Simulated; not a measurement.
**A Li vacancy in antifluorite Li2O, 95 atoms, charge −1**

How high is the barrier for this jump? The start is relaxed, a band joins it to the far end, and PBEsol and HSE06 are the levels used.

Program: an electronic-structure code, PAW, plane waves. These are calculated values, not measurements.

## Step 1: The starting cell

95 atoms (63 Li, 32 O); a = 9.160 Å, b = 9.160 Å, c = 9.160 Å, α = 90.00°, β = 90.00°, γ = 90.00°. All atoms were shaken off their sites by about 0.02 Å along each axis. Defect site 1: (0.375, 0.625, 0.625).

Steps to follow: (2) PBEsol relaxation at the single k point (¼, ¼, ¼), on 1 × NVIDIA GB300 Max-Q with 8 threads of Arm Neoverse-V2; (3) HSE06 single point at the single k point (¼, ¼, ¼), on 1 × NVIDIA GB300 Max-Q with 8 threads of Arm Neoverse-V2; (4) PBEsol band at the single k point (¼, ¼, ¼), on 1 × NVIDIA GB300 Max-Q with 8 threads of Arm Neoverse-V2; (5) HSE06 single point at the single k point (¼, ¼, ¼), on 1 × NVIDIA GB300 Max-Q with 8 threads of Arm Neoverse-V2.

## Step 2: Relaxing the atoms with PBEsol

in.yaml

```yaml
crystal:
  lattice:
    - [9.159774, 0.000000, 0.000000]
    - [0.000000, 9.159774, 0.000000]
    - [0.000000, 0.000000, 9.159774]
  atoms:
    - { symbol: Li, position: [0.377704, 0.126305, 0.124583] }
    - { symbol: Li, position: [0.381489, 0.126604, 0.628460] }
    - { symbol: Li, position: [0.373507, 0.626568, 0.123819] }
    - { symbol: Li, position: [0.877250, 0.122595, 0.123394] }
    - { symbol: Li, position: [0.878073, 0.125914, 0.623295] }
    - { symbol: Li, position: [0.879034, 0.625161, 0.128073] }
    - { symbol: Li, position: [0.874480, 0.625186, 0.627234] }
    - { symbol: Li, position: [0.123467, 0.377343, 0.122323] }
    - { symbol: Li, position: [0.124405, 0.376236, 0.623739] }
    - { symbol: Li, position: [0.125896, 0.875726, 0.127534] }
    - { symbol: Li, position: [0.123746, 0.874942, 0.618702] }
    - { symbol: Li, position: [0.627965, 0.375027, 0.127659] }
    - { symbol: Li, position: [0.628371, 0.371112, 0.624590] }
    - { symbol: Li, position: [0.620338, 0.876469, 0.124453] }
    - { symbol: Li, position: [0.624773, 0.871480, 0.629525] }
    - { symbol: Li, position: [0.124127, 0.127034, 0.373590] }
    - { symbol: Li, position: [0.124317, 0.126742, 0.875883] }
    - { symbol: Li, position: [0.132003, 0.624297, 0.378082] }
    - { symbol: Li, position: [0.123491, 0.629919, 0.877444] }
    - { symbol: Li, position: [0.628853, 0.127180, 0.374114] }
    - { symbol: Li, position: [0.621352, 0.124599, 0.874487] }
    - { symbol: Li, position: [0.625125, 0.622045, 0.374422] }
    - { symbol: Li, position: [0.622976, 0.628490, 0.875995] }
    - { symbol: Li, position: [0.124370, 0.124513, 0.124199] }
    - { symbol: Li, position: [0.127658, 0.124852, 0.628566] }
    - { symbol: Li, position: [0.121520, 0.627409, 0.125045] }
    - { symbol: Li, position: [0.126050, 0.626897, 0.622265] }
    - { symbol: Li, position: [0.622926, 0.122318, 0.123733] }
    - { symbol: Li, position: [0.624409, 0.124920, 0.627466] }
    - { symbol: Li, position: [0.626256, 0.621950, 0.125997] }
    - { symbol: Li, position: [0.624942, 0.628084, 0.623909] }
    - { symbol: Li, position: [0.375522, 0.376937, 0.374305] }
    - { symbol: Li, position: [0.376921, 0.371773, 0.875112] }
    - { symbol: Li, position: [0.371297, 0.878781, 0.371365] }
    - { symbol: Li, position: [0.373626, 0.873334, 0.875041] }
    - { symbol: Li, position: [0.880145, 0.378528, 0.379279] }
    - { symbol: Li, position: [0.874917, 0.375401, 0.874869] }
    - { symbol: Li, position: [0.876257, 0.871784, 0.374350] }
    - { symbol: Li, position: [0.877684, 0.880247, 0.872943] }
    - { symbol: Li, position: [0.374871, 0.375472, 0.127849] }
    - { symbol: Li, position: [0.379407, 0.375036, 0.627289] }
    - { symbol: Li, position: [0.373056, 0.874973, 0.124350] }
    - { symbol: Li, position: [0.373314, 0.878733, 0.624414] }
    - { symbol: Li, position: [0.877421, 0.377846, 0.122740] }
    - { symbol: Li, position: [0.873199, 0.379149, 0.622730] }
    - { symbol: Li, position: [0.873621, 0.874871, 0.122393] }
    - { symbol: Li, position: [0.876145, 0.873819, 0.620877] }
    - { symbol: Li, position: [0.373735, 0.124207, 0.371715] }
    - { symbol: Li, position: [0.375121, 0.122591, 0.875553] }
    - { symbol: Li, position: [0.372949, 0.623441, 0.373820] }
    - { symbol: Li, position: [0.375330, 0.620632, 0.876449] }
    - { symbol: Li, position: [0.879146, 0.126212, 0.375154] }
    - { symbol: Li, position: [0.873706, 0.125474, 0.876240] }
    - { symbol: Li, position: [0.875580, 0.627309, 0.377400] }
    - { symbol: Li, position: [0.874590, 0.629052, 0.873744] }
    - { symbol: Li, position: [0.125433, 0.376369, 0.374628] }
    - { symbol: Li, position: [0.122443, 0.374944, 0.878279] }
    - { symbol: Li, position: [0.123690, 0.875156, 0.376776] }
    - { symbol: Li, position: [0.120385, 0.874104, 0.876707] }
    - { symbol: Li, position: [0.623352, 0.375821, 0.373336] }
    - { symbol: Li, position: [0.624659, 0.377055, 0.876789] }
    - { symbol: Li, position: [0.623349, 0.872650, 0.369371] }
    - { symbol: Li, position: [0.627266, 0.876960, 0.874031] }
    - { symbol: O, position: [0.001535, 0.000032, 0.999912] }
    - { symbol: O, position: [0.999266, 0.001948, 0.500149] }
    - { symbol: O, position: [0.998560, 0.497664, 0.000981] }
    - { symbol: O, position: [0.997862, 0.500339, 0.500987] }
    - { symbol: O, position: [0.498887, 0.004642, 0.999635] }
    - { symbol: O, position: [0.502227, 0.999552, 0.497387] }
    - { symbol: O, position: [0.498923, 0.499401, 0.999995] }
    - { symbol: O, position: [0.501914, 0.503049, 0.499405] }
    - { symbol: O, position: [0.248313, 0.251250, 0.001606] }
    - { symbol: O, position: [0.251591, 0.249915, 0.502829] }
    - { symbol: O, position: [0.251486, 0.750652, 0.002632] }
    - { symbol: O, position: [0.254267, 0.748875, 0.500827] }
    - { symbol: O, position: [0.750767, 0.250572, 0.994130] }
    - { symbol: O, position: [0.750199, 0.245992, 0.502034] }
    - { symbol: O, position: [0.746118, 0.749713, 0.999019] }
    - { symbol: O, position: [0.749163, 0.748955, 0.497255] }
    - { symbol: O, position: [0.251187, 0.998477, 0.247676] }
    - { symbol: O, position: [0.250182, 0.997050, 0.749665] }
    - { symbol: O, position: [0.249383, 0.500497, 0.249167] }
    - { symbol: O, position: [0.251338, 0.499382, 0.753973] }
    - { symbol: O, position: [0.753482, 0.001053, 0.251052] }
    - { symbol: O, position: [0.750641, 0.001013, 0.750281] }
    - { symbol: O, position: [0.749475, 0.502944, 0.247848] }
    - { symbol: O, position: [0.749019, 0.498990, 0.752153] }
    - { symbol: O, position: [0.997920, 0.253272, 0.251945] }
    - { symbol: O, position: [0.001106, 0.254038, 0.746388] }
    - { symbol: O, position: [0.003079, 0.749148, 0.251640] }
    - { symbol: O, position: [0.002569, 0.748904, 0.750763] }
    - { symbol: O, position: [0.498678, 0.249601, 0.252711] }
    - { symbol: O, position: [0.500129, 0.251590, 0.750723] }
    - { symbol: O, position: [0.500822, 0.753547, 0.251532] }
    - { symbol: O, position: [0.498289, 0.749458, 0.749614] }
  symmetry: { detect: false }
kpoints:
  mp_grid: { grid: [1, 1, 1], shift: [0.25, 0.25, 0.25] }
hamiltonian:
  xc: pbesol
total_charge: -1
scf:
  occupations: { method: fermi_dirac, width: 0.01 }
relax:
  f_tol: 0.03
  max_steps: 80
  escape_saddle: false
  adjacent_minimum: "off"
output:
  forces: true
  eigenvalues: true
  populations: true
  charged_corrections: { epsilon: 8.1 }
```

On the command line:

```
$ dft run in.yaml --threads 8 --pin off --max-ram 118750MiB --runs-dir r --events-out ev --progress --plain --backend cuda --devices 0,
```

The log of this run was not kept. Its report gave:

| item | value |
| --- | --- |
| plane waves | 15155 |
| k points | 1 |
| bands | 286 |
| electrons | 382 |
| SCF iterations of the last step | 6 |
| free energy (eV) | -30826.6395 |
| E at zero smearing (eV) | -30826.6395 |
| Fermi energy (eV) | 5.648 |
| largest force (eV/Å) | 0.005 on atom 95 |
| monopole term (eV) | 0.275 |

Wall time 4.1 s (1 × NVIDIA GB300 Max-Q with 8 threads of Arm Neoverse-V2, shared host); peak host memory 1.8 GiB.

The walk:

| accepted step | energy change (eV) | largest force component (eV/Å) | SCF cycles |
| --- | --- | --- | --- |
| 1 | 0.000 | 1.328 | 6 |
| 2 | -1.263 | 0.695 | 6 |
| 3 | -1.735 | 0.046 | 6 |
| 4 | -1.738 | 0.003 | 6 |

Largest shifts, less the median shift:

| atom | shift (Å) | dx | dy | dz |
| --- | --- | --- | --- | --- |
| Li43 | 0.243 | 0.014 | -0.242 | 0.004 |
| Li51 | 0.228 | -0.004 | 0.041 | -0.225 |
| Li50 | 0.223 | 0.018 | 0.016 | 0.222 |
| Li41 | 0.219 | -0.041 | 0.214 | -0.022 |
| Li31 | 0.212 | -0.210 | -0.027 | 0.008 |
| Li27 | 0.205 | 0.203 | -0.016 | 0.024 |
| O75 | 0.171 | -0.117 | 0.089 | -0.086 |
| O95 | 0.147 | 0.091 | 0.083 | 0.079 |

Distances from the vacant site:

| atom | before (Å) | after (Å) | own shift (Å) |
| --- | --- | --- | --- |
| Li41 | 2.290 | 2.072 | 0.221 |
| Li27 | 2.281 | 2.074 | 0.208 |
| Li50 | 2.301 | 2.077 | 0.226 |
| Li51 | 2.304 | 2.081 | 0.227 |
| Li31 | 2.290 | 2.083 | 0.208 |
| Li43 | 2.324 | 2.084 | 0.240 |
| O83 | 2.001 | 2.113 | 0.118 |
| O71 | 1.981 | 2.116 | 0.138 |

Spacing of the frontier levels at the single k point (¼, ¼, ¼): 5.56 eV (2.868 to 8.428 eV).

## Step 3: Single point with HSE06

in.yaml

```yaml
crystal:
  lattice:
    - [9.159774, 0.000000, 0.000000]
    - [0.000000, 9.159774, 0.000000]
    - [0.000000, 0.000000, 9.159774]
  atoms:
    - { symbol: Li, position: [0.375207, 0.125444, 0.124991] }
    - { symbol: Li, position: [0.375222, 0.125444, 0.624995] }
    - { symbol: Li, position: [0.375196, 0.625459, 0.125006] }
    - { symbol: Li, position: [0.875175, 0.125397, 0.124979] }
    - { symbol: Li, position: [0.875209, 0.125413, 0.625012] }
    - { symbol: Li, position: [0.875183, 0.625432, 0.125012] }
    - { symbol: Li, position: [0.875170, 0.625417, 0.625026] }
    - { symbol: Li, position: [0.125134, 0.375363, 0.127052] }
    - { symbol: Li, position: [0.124505, 0.374701, 0.628578] }
    - { symbol: Li, position: [0.125120, 0.875438, 0.122964] }
    - { symbol: Li, position: [0.124418, 0.876088, 0.621504] }
    - { symbol: Li, position: [0.625209, 0.375335, 0.122919] }
    - { symbol: Li, position: [0.625882, 0.374638, 0.621448] }
    - { symbol: Li, position: [0.625207, 0.875424, 0.127023] }
    - { symbol: Li, position: [0.625834, 0.876093, 0.628546] }
    - { symbol: Li, position: [0.125134, 0.127461, 0.374931] }
    - { symbol: Li, position: [0.125116, 0.123380, 0.875007] }
    - { symbol: Li, position: [0.124476, 0.628975, 0.374310] }
    - { symbol: Li, position: [0.124451, 0.621907, 0.875692] }
    - { symbol: Li, position: [0.625211, 0.123362, 0.374941] }
    - { symbol: Li, position: [0.625202, 0.127457, 0.875033] }
    - { symbol: Li, position: [0.625851, 0.621901, 0.374218] }
    - { symbol: Li, position: [0.625895, 0.628978, 0.875657] }
    - { symbol: Li, position: [0.125289, 0.125490, 0.125060] }
    - { symbol: Li, position: [0.125834, 0.125496, 0.625043] }
    - { symbol: Li, position: [0.125825, 0.625482, 0.125100] }
    - { symbol: Li, position: [0.148527, 0.625495, 0.625096] }
    - { symbol: Li, position: [0.625279, 0.125467, 0.125071] }
    - { symbol: Li, position: [0.624795, 0.125480, 0.625064] }
    - { symbol: Li, position: [0.624775, 0.625462, 0.125041] }
    - { symbol: Li, position: [0.602374, 0.625437, 0.625024] }
    - { symbol: Li, position: [0.378763, 0.374704, 0.374304] }
    - { symbol: Li, position: [0.371672, 0.374615, 0.875691] }
    - { symbol: Li, position: [0.371642, 0.876093, 0.374240] }
    - { symbol: Li, position: [0.378738, 0.876062, 0.875675] }
    - { symbol: Li, position: [0.877251, 0.375364, 0.374949] }
    - { symbol: Li, position: [0.873128, 0.375366, 0.875022] }
    - { symbol: Li, position: [0.873113, 0.875439, 0.374921] }
    - { symbol: Li, position: [0.877217, 0.875449, 0.875009] }
    - { symbol: Li, position: [0.375267, 0.376057, 0.125101] }
    - { symbol: Li, position: [0.375320, 0.398743, 0.625105] }
    - { symbol: Li, position: [0.375257, 0.875010, 0.125070] }
    - { symbol: Li, position: [0.375235, 0.852557, 0.625035] }
    - { symbol: Li, position: [0.875278, 0.375493, 0.125072] }
    - { symbol: Li, position: [0.875314, 0.376031, 0.625064] }
    - { symbol: Li, position: [0.875269, 0.875491, 0.125046] }
    - { symbol: Li, position: [0.875252, 0.874977, 0.625046] }
    - { symbol: Li, position: [0.375266, 0.125496, 0.375612] }
    - { symbol: Li, position: [0.375250, 0.125443, 0.874559] }
    - { symbol: Li, position: [0.375306, 0.625498, 0.398290] }
    - { symbol: Li, position: [0.375267, 0.625411, 0.852147] }
    - { symbol: Li, position: [0.875282, 0.125488, 0.375072] }
    - { symbol: Li, position: [0.875256, 0.125497, 0.875067] }
    - { symbol: Li, position: [0.875285, 0.625478, 0.375627] }
    - { symbol: Li, position: [0.875308, 0.625482, 0.874581] }
    - { symbol: Li, position: [0.127284, 0.377483, 0.377078] }
    - { symbol: Li, position: [0.122390, 0.372618, 0.878002] }
    - { symbol: Li, position: [0.122377, 0.878408, 0.372205] }
    - { symbol: Li, position: [0.127252, 0.873555, 0.873140] }
    - { symbol: Li, position: [0.628217, 0.372603, 0.372159] }
    - { symbol: Li, position: [0.623310, 0.377489, 0.873084] }
    - { symbol: Li, position: [0.623297, 0.873530, 0.377052] }
    - { symbol: Li, position: [0.628166, 0.878393, 0.877959] }
    - { symbol: O, position: [0.999934, 0.000741, 0.000313] }
    - { symbol: O, position: [0.998429, 0.002246, 0.499103] }
    - { symbol: O, position: [0.998434, 0.499531, 0.001833] }
    - { symbol: O, position: [0.000822, 0.499747, 0.499340] }
    - { symbol: O, position: [0.501152, 0.002229, 0.001813] }
    - { symbol: O, position: [0.500931, 0.999886, 0.499330] }
    - { symbol: O, position: [0.500935, 0.499753, 0.999459] }
    - { symbol: O, position: [0.508671, 0.492023, 0.491599] }
    - { symbol: O, position: [0.249304, 0.248653, 0.001832] }
    - { symbol: O, position: [0.249534, 0.251032, 0.499331] }
    - { symbol: O, position: [0.249527, 0.751163, 0.999482] }
    - { symbol: O, position: [0.241804, 0.758877, 0.491611] }
    - { symbol: O, position: [0.750513, 0.250157, 0.000312] }
    - { symbol: O, position: [0.752042, 0.248649, 0.499101] }
    - { symbol: O, position: [0.752012, 0.751378, 0.001811] }
    - { symbol: O, position: [0.749646, 0.751145, 0.499340] }
    - { symbol: O, position: [0.249298, 0.002253, 0.248233] }
    - { symbol: O, position: [0.249538, 0.999883, 0.750734] }
    - { symbol: O, position: [0.249541, 0.499752, 0.250626] }
    - { symbol: O, position: [0.241822, 0.492025, 0.758470] }
    - { symbol: O, position: [0.750509, 0.000728, 0.249734] }
    - { symbol: O, position: [0.752013, 0.002234, 0.750954] }
    - { symbol: O, position: [0.752035, 0.499522, 0.248230] }
    - { symbol: O, position: [0.749670, 0.499752, 0.750737] }
    - { symbol: O, position: [0.999944, 0.250162, 0.249740] }
    - { symbol: O, position: [0.998439, 0.248665, 0.750965] }
    - { symbol: O, position: [0.998430, 0.751385, 0.248242] }
    - { symbol: O, position: [0.000823, 0.751181, 0.750765] }
    - { symbol: O, position: [0.501169, 0.248654, 0.248235] }
    - { symbol: O, position: [0.500963, 0.251037, 0.750752] }
    - { symbol: O, position: [0.500948, 0.751176, 0.250620] }
    - { symbol: O, position: [0.508622, 0.758838, 0.758422] }
  symmetry: { detect: false }
kpoints:
  mp_grid: { grid: [1, 1, 1], shift: [0.25, 0.25, 0.25] }
hamiltonian:
  xc: hse06
total_charge: -1
scf:
  occupations: { method: fermi_dirac, width: 0.01 }
output:
  forces: true
  eigenvalues: true
  populations: true
  charged_corrections: { epsilon: 8.1 }
  eigenstates: { kpoints: [[0.25, 0.25, 0.25]], e_range: [-6.0, 6.0], localisation: true }
```

On the command line:

```
$ dft run in.yaml --threads 8 --pin off --max-ram 118750MiB --runs-dir r --events-out ev --progress --plain --backend cuda --devices 0,
```

Only the run's report was kept, not its log:

| item | value |
| --- | --- |
| plane waves | 15155 |
| k points | 1 |
| bands | 286 |
| electrons | 382 |
| SCF iterations | 14 |
| outer exchange loops | 2 |
| free energy (eV) | -31143.2321 |
| E at zero smearing (eV) | -31143.2321 |
| Fermi energy (eV) | 5.431 |
| largest force (eV/Å) | 0.021 on atom 63 |
| monopole term (eV) | 0.275 |

Run time: 16 s. Hardware: 1 × NVIDIA GB300 Max-Q with 8 threads of Arm Neoverse-V2, shared host; peak host memory 3.1 GiB.

Spacing of the frontier levels at the single k point (¼, ¼, ¼): 7.35 eV (1.758 to 9.103 eV).

Frontier states and how far they spread:

| level (eV) | spin | filling | atoms sharing it | main element | its share | largest atom |
| --- | --- | --- | --- | --- | --- | --- |
| -0.20 | both | 2.00 | 12.6 | O | 0.85 | O95 (0.23) |
| -0.15 | both | 2.00 | 24.0 | O | 0.86 | O83 (0.10) |
| -0.15 | both | 2.00 | 24.0 | O | 0.86 | O71 (0.11) |
| 0.00 | both | 2.00 | 35.1 | O | 0.88 | – |
| 0.00 | both | 2.00 | 35.1 | O | 0.88 | – |
| 7.35 | both | 0.00 | 87.6 | Li | 0.78 | – |
| 7.35 | both | 0.00 | 87.8 | Li | 0.78 | – |
| 7.35 | both | 0.00 | 87.8 | Li | 0.78 | – |

Forces by HSE06 reach 0.02 eV/Å at most on these atoms (on Li63).

## Step 4: The band

in.yaml

```yaml
crystal:
  lattice:
    - [9.159774, 0.000000, 0.000000]
    - [0.000000, 9.159774, 0.000000]
    - [0.000000, 0.000000, 9.159774]
  atoms:
    - { symbol: Li, position: [0.375207, 0.125444, 0.124991] }
    - { symbol: Li, position: [0.375222, 0.125444, 0.624995] }
    - { symbol: Li, position: [0.375196, 0.625459, 0.125006] }
    - { symbol: Li, position: [0.875175, 0.125397, 0.124979] }
    # ... 22 atom lines left out here ...
    - { symbol: Li, position: [0.148527, 0.625495, 0.625096] }
    # ... 3 atom lines left out here ...
    - { symbol: Li, position: [0.602374, 0.625437, 0.625024] }
    # ... 9 atom lines left out here ...
    - { symbol: Li, position: [0.375320, 0.398743, 0.625105] }
    # ... 8 atom lines left out here ...
    - { symbol: Li, position: [0.375306, 0.625498, 0.398290] }
    - { symbol: Li, position: [0.375267, 0.625411, 0.852147] }
    # ... 19 atom lines left out here ...
    - { symbol: O, position: [0.508671, 0.492023, 0.491599] }
    # ... 3 atom lines left out here ...
    - { symbol: O, position: [0.241804, 0.758877, 0.491611] }
    # ... 7 atom lines left out here ...
    - { symbol: O, position: [0.241822, 0.492025, 0.758470] }
    # ... 11 atom lines left out here ...
    - { symbol: O, position: [0.508622, 0.758838, 0.758422] }
  symmetry: { detect: false }
kpoints:
  mp_grid: { grid: [1, 1, 1], shift: [0.25, 0.25, 0.25] }
hamiltonian:
  xc: pbesol
total_charge: -1
scf:
  occupations: { method: fermi_dirac, width: 0.01 }
neb:
  images: 5
  f_tol: 0.06
  max_iterations: 90
  relax_end_points: true
  final_atoms:
    - { symbol: Li, position: [0.375207, 0.125444, 0.124991] }
    - { symbol: Li, position: [0.375222, 0.125444, 0.624995] }
    - { symbol: Li, position: [0.375196, 0.625459, 0.125006] }
    - { symbol: Li, position: [0.875175, 0.125397, 0.124979] }
    # ... 22 atom lines left out here ...
    - { symbol: Li, position: [0.148527, 0.625495, 0.625096] }
    # ... 3 atom lines left out here ...
    - { symbol: Li, position: [0.602374, 0.625437, 0.625024] }
    # ... 9 atom lines left out here ...
    - { symbol: Li, position: [0.375000, 0.625000, 0.625000] }
    # ... 8 atom lines left out here ...
    - { symbol: Li, position: [0.375306, 0.625498, 0.398290] }
    - { symbol: Li, position: [0.375267, 0.625411, 0.852147] }
    # ... 19 atom lines left out here ...
    - { symbol: O, position: [0.508671, 0.492023, 0.491599] }
    # ... 3 atom lines left out here ...
    - { symbol: O, position: [0.241804, 0.758877, 0.491611] }
    # ... 7 atom lines left out here ...
    - { symbol: O, position: [0.241822, 0.492025, 0.758470] }
    # ... 11 atom lines left out here ...
    - { symbol: O, position: [0.508622, 0.758838, 0.758422] }
```

On the command line:

```
$ dft run in.yaml --threads 8 --pin off --max-ram 118750MiB --runs-dir r --events-out ev --progress --plain --backend cuda --devices 0,
```

From the report of the run (the log itself wasn't saved):

| item | value |
| --- | --- |
| plane waves | 15155 |
| k points | 1 |
| bands | 286 |
| electrons | 382 |
| SCF iterations of the last step | 6 |
| free energy (eV) | -30826.3846 |
| E at zero smearing (eV) | -30826.3846 |
| Fermi energy (eV) | 5.621 |
| largest force (eV/Å) | 0.016 on atom 81 |

Run time: 20 s. Hardware: 1 × NVIDIA GB300 Max-Q with 8 threads of Arm Neoverse-V2, shared host; peak host memory 2.3 GiB.

Images of the final band:

| image | path (Å) | energy (eV) | Li41: x | y | z (Å) |
| --- | --- | --- | --- | --- | --- |
| 0 | 0.00 | 0.000 | 3.438 | 3.652 | 5.726 |
| 1 | 0.34 | 0.071 | 3.438 | 3.949 | 5.726 |
| 2 | 0.69 | 0.198 | 3.437 | 4.263 | 5.725 |
| 3 | 1.03 | 0.255 | 3.437 | 4.583 | 5.725 |
| 4 | 1.38 | 0.199 | 3.437 | 4.901 | 5.725 |
| 5 | 1.72 | 0.073 | 3.437 | 5.213 | 5.725 |
| 6 | 2.07 | 0.000 | 3.437 | 5.510 | 5.725 |

At the highest image the nearest atoms to Li41 are O83 at 1.78 Å, O71 at 1.78 Å, Li33 at 2.51 Å, Li13 at 2.51 Å, Li27 at 2.51 Å.

The barrier read from these images is 0.25 eV, at the single k point (¼, ¼, ¼) in a cell of 95 atoms.

[end of part 1 of 2]
